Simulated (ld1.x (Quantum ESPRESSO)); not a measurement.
# A PAW potential for curium, from input to tests, part 2 of 2

Do these settings give a usable potential? It is generated, then checked for transferability, scattering, ghosts and hardness.

ld1.x (Quantum ESPRESSO) 7.5; PBE, scalar-relativistic. The steps go on from the part before.

**3. Testing the new file in other configurations**

Contents of Cm.test.in:

```
 &input
   title='Cm', zed=96., rel=1, dft='PBE', iswitch=2,
   config='[Rn] 5f7 6d1 7s2 7p0'
 /
 &test
   file_pseudo='Cm.UPF', nconf=8,
   configts(1)='5f7 6s2 6p6 6d1 7s2 7p0',
   configts(2)='5f7 6s2 6p6 6d1 7s1 7p0',
   configts(3)='5f7 6s2 6p6 6d1 7s0 7p0',
   configts(4)='5f7 6s2 6p6 6d0 7s0 7p0',
   configts(5)='5f7 6s2 6p6 6d1 7s0 7p1',
   configts(6)='5f8 6s2 6p6 6d0 7s1 7p0',
   configts(7)='5f7 6s2 6p6 6d2 7s0 7p0',
   configts(8)='5f6 6s2 6p6 6d1 7s2 7p0'
 /
```

Command:

```console
ld1.x < Cm.test.in > Cm.test.out
```

Cm.test.out, the pseudopotential blocks, each with the warnings that came before it:

```text
     ---------------------- Testing the pseudopotential ----------------------

     Cm
     scalar relativistic calculation

     atomic number is 96.00   valence charge is 18.00
     dft =SLA  PW   PBX  PBC   lsd =0 sic =0 latt =0  beta=0.20 tr2=1.0E-14
     mesh =1295 r(mesh) = 100.54967 xmin = -7.00 dx = 0.01250

     n l     nl             e AE (Ry)        e PS (Ry)    De AE-PS (Ry)
     4 3     5F   1( 7.00)       -0.49976       -0.49978        0.00002
     1 0     6S   1( 2.00)       -4.11977       -4.11973       -0.00003
     2 1     6P   1( 6.00)       -1.90726       -1.90726       -0.00000
     3 2     6D   1( 1.00)       -0.14747       -0.14748        0.00000
     2 0     7S   1( 2.00)       -0.33269       -0.33267       -0.00002
     3 1     7P   1( 0.00)       -0.08176       -0.08176       -0.00001

     eps = 8.2E-15  iter = 12

     Etot =  -62451.317564 Ry,  -31225.658782 Ha, -849693.461907 eV
     Etotps = -1181.139250 Ry,    -590.569625 Ha,  -16070.218165 eV

     Ekin =     391.778316 Ry,     195.889158 Ha,    5330.415540 eV
     Encl =    -726.546164 Ry,    -363.273082 Ha,   -9885.164148 eV
     Ehrt =     173.631325 Ry,      86.815662 Ha,    2362.374518 eV
     Ecxc =   -1020.002726 Ry,    -510.001363 Ha,  -13877.844075 eV
     (Ecc =      -3.941452 Ry,      -1.970726 Ha,     -53.626183 eV)

     ---------------------- End of pseudopotential test ----------------------

     ---------------------- Testing the pseudopotential ----------------------

     Cm
     scalar relativistic calculation

     atomic number is 96.00   valence charge is 18.00
     dft =SLA  PW   PBX  PBC   lsd =0 sic =0 latt =0  beta=0.20 tr2=1.0E-14
     mesh =1295 r(mesh) = 100.54967 xmin = -7.00 dx = 0.01250

     n l     nl             e AE (Ry)        e PS (Ry)    De AE-PS (Ry)
     4 3     5F   1( 7.00)       -0.97118       -0.95000       -0.02119  !
     1 0     6S   1( 2.00)       -4.59271       -4.59126       -0.00145
     2 1     6P   1( 6.00)       -2.37968       -2.37136       -0.00832  !
     3 2     6D   1( 1.00)       -0.57550       -0.57109       -0.00441
     2 0     7S   1( 1.00)       -0.72665       -0.73221        0.00556  !
     3 1     7P   1( 0.00)       -0.40269       -0.40715        0.00446

     eps = 1.5E-15  iter = 41

     Etot =  -62450.792676 Ry,  -31225.396338 Ha, -849686.320443 eV
     Etotps = -1180.611847 Ry,    -590.305924 Ha,  -16063.042492 eV
     dEtot_ae =       0.524888 Ry
     dEtot_ps =       0.527402 Ry,   Delta E=      -0.002514 Ry

     Ekin =     392.339397 Ry,     196.169699 Ha,    5338.049442 eV
     Encl =    -718.861943 Ry,    -359.430971 Ha,   -9780.614993 eV
     Ehrt =     165.642235 Ry,      82.821118 Ha,    2253.677423 eV
     Ecxc =   -1019.731537 Ry,    -509.865769 Ha,  -13874.154364 eV
     (Ecc =      -3.941452 Ry,      -1.970726 Ha,     -53.626183 eV)

     ---------------------- End of pseudopotential test ----------------------

     Warning: n=1, l=0 expected 0 nodes, found 1
     Warning: n=4, l=3 expected 0 nodes, found 1
     ---------------------- Testing the pseudopotential ----------------------

     Cm
     scalar relativistic calculation

     atomic number is 96.00   valence charge is 18.00
     dft =SLA  PW   PBX  PBC   lsd =0 sic =0 latt =0  beta=0.20 tr2=1.0E-14
     mesh =1295 r(mesh) = 100.54967 xmin = -7.00 dx = 0.01250

     n l     nl             e AE (Ry)        e PS (Ry)    De AE-PS (Ry)
     4 3     5F   1( 7.00)       -1.51824       -1.61039        0.09215  !
     1 0     6S   1( 2.00)       -5.14254       -5.16324        0.02070  !
     2 1     6P   1( 6.00)       -2.92535       -2.96292        0.03758  !
     3 2     6D   1( 1.00)       -1.06752       -1.08624        0.01872  !
     2 0     7S   1( 0.00)       -1.16813       -1.18200        0.01387  !
     3 1     7P   1( 0.00)       -0.77348       -0.74382       -0.02965  !

     eps = 8.5E-15  iter = 33

     Etot =  -62449.849555 Ry,  -31224.924777 Ha, -849673.488621 eV
     Etotps = -1179.753431 Ry,    -589.876715 Ha,  -16051.363141 eV
     dEtot_ae =       1.468009 Ry
     dEtot_ps =       1.385819 Ry,   Delta E=       0.082191 Ry

     Ekin =     384.780803 Ry,     192.390401 Ha,    5235.209521 eV
     Encl =    -700.895648 Ry,    -350.447824 Ha,   -9536.171104 eV
     Ehrt =     155.558362 Ry,      77.779181 Ha,    2116.479335 eV
     Ecxc =   -1019.196947 Ry,    -509.598474 Ha,  -13866.880893 eV
     (Ecc =      -3.941452 Ry,      -1.970726 Ha,     -53.626183 eV)

     ---------------------- End of pseudopotential test ----------------------
```

5 tests gave no usable energy difference (5f7 6s2 6p6 6d0 7s0 7p0; 5f7 6s2 6p6 6d1 7s0 7p1; 5f8 6s2 6p6 6d0 7s1 7p0; 5f7 6s2 6p6 6d2 7s0 7p0; others); the test run stopped with "negative rho".

The tests as a table, with energies relative to 5f7 6s2 6p6 6d1 7s2 7p0. A star marks tests that logged a warning.

| valence configuration | charge | ΔE all-electron (eV) | error AE − PS (meV) |
| --- | --- | --- | --- |
| 5f7 6s2 6p6 6d1 7s1 7p0 | +1 | 7.141 | -34 |
| 5f7 6s2 6p6 6d1 7s0 7p0 * | +2 | 19.973 | +1118 |

**4. Does it scatter like the atom?**

Taken from the files of the generation run. The phase is arctan(r·u′/u) with u = r·R, unwrapped, with energies in Ry. A pole is an energy at which the radial function vanishes at the test radius. The pseudo phase is shifted by a multiple of π to meet the all-electron one at the reference energy. Levels narrower than the energy grid can be missing from the poles. The last column is the largest difference on the grid between −1 and +1 Ry.

| channel | radius (bohr) | reference (Ry) | poles AE | poles PS | window around the reference with phases within 0.05 rad (Ry) | largest difference near zero (rad) |
| --- | --- | --- | --- | --- | --- | --- |
| s | 3.33 | -0.33 | -4.11, 1.24 | -4.11, 1.22 | below 2.8 | 0.002 |
| p | 3.33 | -0.08 | -1.83, 2.72 | -1.83, 2.47 | below 3.0 | 0.014 |
| d | 3.33 | -0.15 | 0.45, 4.97 | 0.45, 4.76 | below 2.0 | 0.000 |
| f | 3.33 | -0.50 | -0.47, 2.98 | -0.47, 2.99 | below 4.7 | 0.001 |

Phases (rad) along the scan:

```tsv
E (Ry)	p AE	p PS	s AE	s PS
-6.00	1.442	1.442	1.439	1.439
-5.48	1.435	1.435	1.431	1.431
-4.96	1.427	1.427	1.422	1.422
-4.44	1.417	1.417	1.406	1.406
-3.92	1.404	1.404	-1.724	-1.724
-3.40	1.387	1.387	-1.750	-1.751
-2.88	1.360	1.360	-1.774	-1.774
-2.36	1.295	1.294	-1.805	-1.805
-1.84	-1.555	-1.555	-1.854	-1.854
-1.32	-1.781	-1.782	-1.948	-1.948
-0.80	-1.867	-1.867	-2.204	-2.205
-0.28	-2.008	-2.008	-3.433	-3.433
0.24	-2.424	-2.424	-4.409	-4.410
0.76	-3.787	-3.802	-4.624	-4.625
1.28	-4.407	-4.421	-4.718	-4.721
1.80	-4.584	-4.599	-4.784	-4.790
2.32	-4.668	-4.691	-4.848	-4.863
2.84	-4.724	-4.765	-4.938	-4.986
3.36	-4.771	-4.863	-5.127	-5.400
3.88	-4.820	-5.196	-5.914	-7.178
4.40	-4.886	-7.391	-7.294	-7.639
4.92	-5.011	-7.714	-7.606	-7.763
```

**5. Cutoff and ghost test in a Bessel basis**

A separate test, outside the generator: the pseudo-atom's Hamiltonian at the reference potential is diagonalised in spherical Bessel functions j_l(qr) that vanish at 20 bohr, with q² up to the cutoff.

All-electron valence levels (Ry): 6s -4.1198, 7s -0.3327, 6p -1.9073, 7p -0.0818, 6d -0.1475, 5f -0.4998. The lowest levels of each channel (Ry) by cutoff; the last column sums, over occupied levels, occupation times the distance from the level at 400 Ry. A positive value at high cutoff is not a bound level.

```tsv
cutoff (Ry)	s #1	s #2	p #1	p #2	d #1	f #1	Σ f·Δε (mRy)
8	-4.1090	-0.3007	-1.8928	-0.0680	-0.1450	0.0956	4344.0
15	-4.1192	-0.3295	-1.9069	-0.0798	-0.1476	0.0954	4177.5
25	-4.1197	-0.3329	-1.9073	-0.0817	-0.1477	-0.0096	3431.9
40	-4.1198	-0.3330	-1.9073	-0.0818	-0.1477	-0.4259	517.3
55	-4.1198	-0.3330	-1.9073	-0.0818	-0.1477	-0.4967	21.8
80	-4.1198	-0.3330	-1.9073	-0.0818	-0.1477	-0.4991	5.0
110	-4.1198	-0.3330	-1.9073	-0.0818	-0.1477	-0.4997	1.1
120	-4.1198	-0.3330	-1.9073	-0.0818	-0.1477	-0.4997	0.8
160	-4.1198	-0.3330	-1.9073	-0.0818	-0.1477	-0.4998	0.2
400	-4.1198	-0.3330	-1.9073	-0.0818	-0.1477	-0.4998	0.0
```

The sum stays within 10 mRy from 80 Ry and within 1 mRy from 120 Ry. The sum leaves out empty levels, which can need more. Ghost test: no level below the all-electron spectrum of its channel (s, p, d, f tested).

**6. Summary of results**

The summary covers parts 1 to 2.

| quantity | value |
| --- | --- |
| cutoffs for 10 and 1 mRy, occupied levels | 80 Ry and 120 Ry |
| bound ghosts | none found |
| largest test error (AE − PS) | +1118 meV, for 5f7 6s2 6p6 6d1 7s0 7p0 (this test logged a warning) (5 tests unsolved) |
| largest phase difference near zero energy, channels read | 0.014 rad |
| lowest eigenvalue of the overlap (Bessel basis) | 0.113 (p) |

What this shows: By total energies transferability is poor: the largest error is 1118 meV on 20.0 eV, for 5f7 6s2 6p6 6d1 7s0 7p0. The test run broke off, so later configurations gave nothing; the verdict rests on few tests. It counts as hard, with 80 Ry needed at the looser tolerance. The slowest occupied level is 5f: taken alone it needs 80 Ry to come within 1 mRy, against 18 Ry for 7s. It is free of bound ghosts as far as tested. Near zero energy the phases of the channels with partial waves agree within 0.014 rad. These are tests on the free atom; a crystal test is still owed.

Run time: the run behind this took 2.2 s (wall time) on one thread of Arm Neoverse V2. The machine was shared, so the time is rough.
